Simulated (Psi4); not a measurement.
# InHF2 (SMILES [F][InH][F]) at M06-2X/def2-TZVP (core potential)

Aim: the energy change on altering one bond length of InHF2 at M06-2X/def2-TZVP (core potential), from 2 runs. 

Program for the calculation: Psi4 1.11.

1 further run of the same task is left out (set aside as unsound or not needed). Runs told in other sessions of the task aren't counted.

**1. Starting point**

InHF2: 4 atoms, total charge 0, spin state singlet. SMILES: `[F][InH][F]`. Geometry: relaxed at PBE0-D4/def2-TZVP.

Bond lengths: F1–In2 1.935 Å, In2–F3 1.935 Å, In2–H4 1.681 Å. Angles: F1–In2–F3 106.8°, F1–In2–H4 126.6°, F3–In2–H4 126.6°.

**2. Energy and forces at M06-2X/def2-TZVP (core potential)**

calc.dat

```
memory 2200 MB

molecule m {
  0 1
  F     -1.694300    -0.668800     0.241700
  In     0.043800     0.113800    -0.088400
  F      1.340800    -1.004700     0.811200
  H      0.365400     1.499400    -0.984800
  symmetry c1
  no_reorient
  no_com
}

set {
  basis def2-TZVP
  reference rks
  puream true
  e_convergence 1e-09
  d_convergence 1e-08
  scf_type pk
  dft_radial_points 99
  dft_spherical_points 590
}

E, wfn = gradient("m06-2x", return_wfn=True)
oeprop(wfn, "QUADRUPOLE", "DIPOLE", "MULLIKEN_CHARGES", title="M06-2X")
```

Launch:

```bash
$ psi4 -i calc.dat -o calc.out -n 1
```

calc.out:

```text
[...]
    !!!  WARNING: ECP capability is in beta. Please check occupations closely.  !!!
[...]
  Running in c1 symmetry.
[...]
  Nuclear repulsion =  126.753633381027427
[...]
  Multiplicity = 1
[...]
  Nalpha       = 20
  Nbeta        = 20
[...]
    Number of basis functions: 118
[...]
   @RKS iter   1:  -390.22609444006486   -1.34384e+00   6.42139e-03 DIIS/ADIIS
[...]
   @RKS iter  11:  -390.42201920840648   -2.18847e-11   4.30003e-09 DIIS
[...]
    Orbital Energies [Eh]
    ---------------------
    Doubly Occupied:
       1A    -25.186231     2A    -25.186222     3A     -4.925532
       4A     -3.310718     5A     -3.298004     6A     -3.297450
       7A     -1.256875     8A     -1.255738     9A     -0.929392
      10A     -0.925671    11A     -0.923857    12A     -0.919875
      13A     -0.910511    14A     -0.545325    15A     -0.481522
      16A     -0.480849    17A     -0.474709    18A     -0.463072
      19A     -0.456400    20A     -0.422931
[...]
  @RKS Final Energy:  -390.42201920840648
   => Energetics <=
    Nuclear Repulsion Energy =            126.7536333810274272
    One-Electron Energy =                -867.9560986735875758
    Two-Electron Energy =                 369.1361489572659025
    DFT Exchange-Correlation Energy =     -18.3557028731121790
    Empirical Dispersion Energy =           0.0000000000000000
    VV10 Nonlocal Energy =                  0.0000000000000000
    Total Energy =                       -390.4220192084064820
[...]
  -Total Gradient:
     Atom            X                  Y                   Z
    ------   -----------------  -----------------  -----------------
       1        0.001552157457     0.000891587891    -0.000425772685
       2        0.000036635857     0.000201818164    -0.000127820431
       3       -0.001062557845     0.001175536222    -0.000912740193
       4       -0.000506536551    -0.002185604171     0.001412359578
[...]
 Multipole Moments:
 ------------------------------------------------------------------------------------
     Multipole            Electronic (a.u.)      Nuclear  (a.u.)        Total (a.u.)
 ------------------------------------------------------------------------------------
 L = 1.  Multiply by 2.5417464519 to convert [e a0] to [Debye]
 Dipole X            :          3.8620779           -3.5834877            0.2785903
 Dipole Y            :         22.3136257          -21.1125872            1.2010385
 Dipole Z            :        -13.3149560           12.5381439           -0.7768122
 Magnitude           :                                                    1.4572382
 L = 2.  Multiply by 1.3450342976 to convert [e a0^2] to [Debye ang]
 Quadrupole XX       :       -181.3360420          150.6610060          -30.6750360
 Quadrupole XY       :          4.6103770           -4.5460772            0.0642998
[...]
  Mulliken Charges: (a.u.)
   Center  Symbol    Alpha    Beta     Spin     Total
       1     F     4.76693  4.76693  0.00000 -0.53385
       2    IN     9.96097  9.96097  0.00000  1.07805
       3     F     4.76693  4.76693  0.00000 -0.53387
       4     H     0.50517  0.50517  0.00000 -0.01034
   Total alpha = 20.00000, Total beta = 20.00000, Total charge = -0.00000
    Psi4 run time: 0:00:26.40
```

Run time: 27 s. Hardware: 1 thread of Intel Xeon 6975P-C (Granite Rapids), shared host; peak memory 0.69 GiB.

**3. The distorted shape: the energy at M06-2X/def2-TZVP (core potential)**

job.py

```python
import psi4

psi4.set_memory(2200000000)
psi4.set_num_threads(1)
psi4.core.set_output_file('run.log', False)

m = psi4.geometry("""
F
In 1 1.934534
F 2 1.934562 1 106.8052
H 2 2.522 1 126.59953 3 179.99453
symmetry c1
""")

psi4.set_options({
    'reference': 'rks',
    'puream': True,
    'e_convergence': 1e-09,
    'd_convergence': 1e-08,
    'scf_type': 'pk',
    'dft_radial_points': 99,
    'dft_spherical_points': 590,
})

e, wfn = psi4.energy("m06-2x/def2-TZVP", return_wfn=True)
print('E =', round(e, 9))
```

Launch:

```bash
$ python job.py
```

run.log:

```text
[...]
    !!!  WARNING: ECP capability is in beta. Please check occupations closely.  !!!
[...]
  Running in c1 symmetry.
[...]
  Nuclear repulsion =  123.990778723734465
[...]
  Multiplicity = 1
[...]
  Nalpha       = 20
  Nbeta        = 20
[...]
    Number of basis functions: 118
[...]
   @RKS iter   1:  -390.09660809538462   -1.33496e+00   6.79979e-03 DIIS/ADIIS
[...]
   @RKS iter  12:  -390.35291736191164   -1.84741e-11   6.33702e-09 DIIS
[...]
    Orbital Energies [Eh]
    ---------------------
    Doubly Occupied:
       1A    -25.200352     2A    -25.200344     3A     -4.942427
       4A     -3.327125     5A     -3.315046     6A     -3.315031
       7A     -1.269232     8A     -1.268218     9A     -0.942301
      10A     -0.941808    11A     -0.940617    12A     -0.931828
      13A     -0.927344    14A     -0.546806    15A     -0.490975
      16A     -0.486613    17A     -0.484390    18A     -0.475174
      19A     -0.468668    20A     -0.357780
[...]
  @RKS Final Energy:  -390.35291736191164
   => Energetics <=
    Nuclear Repulsion Energy =            123.9907787237344650
    One-Electron Energy =                -861.9624867572138101
    Two-Electron Energy =                 365.9285224296675665
    DFT Exchange-Correlation Energy =     -18.3097317580998649
    Empirical Dispersion Energy =           0.0000000000000000
    VV10 Nonlocal Energy =                  0.0000000000000000
    Total Energy =                       -390.3529173619116364
[...]
 Multipole Moments:
 ------------------------------------------------------------------------------------
     Multipole            Electronic (a.u.)      Nuclear  (a.u.)        Total (a.u.)
 ------------------------------------------------------------------------------------
 L = 1.  Multiply by 2.5417464519 to convert [e a0] to [Debye]
 Dipole X            :         -0.0003387            0.0002696           -0.0000691
 Dipole Y            :         12.3029675          -11.3931162            0.9098513
 Dipole Z            :          9.1356475           -8.4600948            0.6755527
 Magnitude           :                                                    1.1332259
[...]
```

On the terminal:

```text
E = -390.352917362
```

Wall time 17 s (1 thread of Intel Xeon 6975P-C (Granite Rapids), shared host); peak memory 0.68 GiB.

**4. Summary of results**

At M06-2X/def2-TZVP (core potential):

| quantity | value |
| --- | --- |
| first shape: total energy | -390.42202 Eh |
| first shape: dipole moment | 3.70 D |
| first shape: HOMO energy | -11.51 eV |
| first shape: LUMO energy | -1.35 eV |
| first shape: HOMO–LUMO gap | 10.16 eV |
| first shape: largest force on an atom | 0.136 eV/Å |
| distorted shape: total energy | -390.35292 Eh |
| distorted shape: dipole moment | 2.88 D |
| distorted shape: HOMO energy | -9.74 eV |
| distorted shape: LUMO energy | -3.25 eV |
| distorted shape: HOMO–LUMO gap | 6.48 eV |
| energy change with the In2–H4 bond stretched from 1.681 to 2.522 Å | 1.880 eV |

In words: With the In2–H4 bond stretched from 1.681 to 2.522 Å the energy rises by 1.88 eV (181 kJ/mol). The first shape isn't relaxed at this level, so the change isn't measured from a minimum. With no_com the log's rotational constants are taken about the origin, not the centre of mass, so they aren't the molecule's. Mulliken charges (first shape) run from -0.53 on F3 to +1.08 on In2; they depend strongly on the basis.
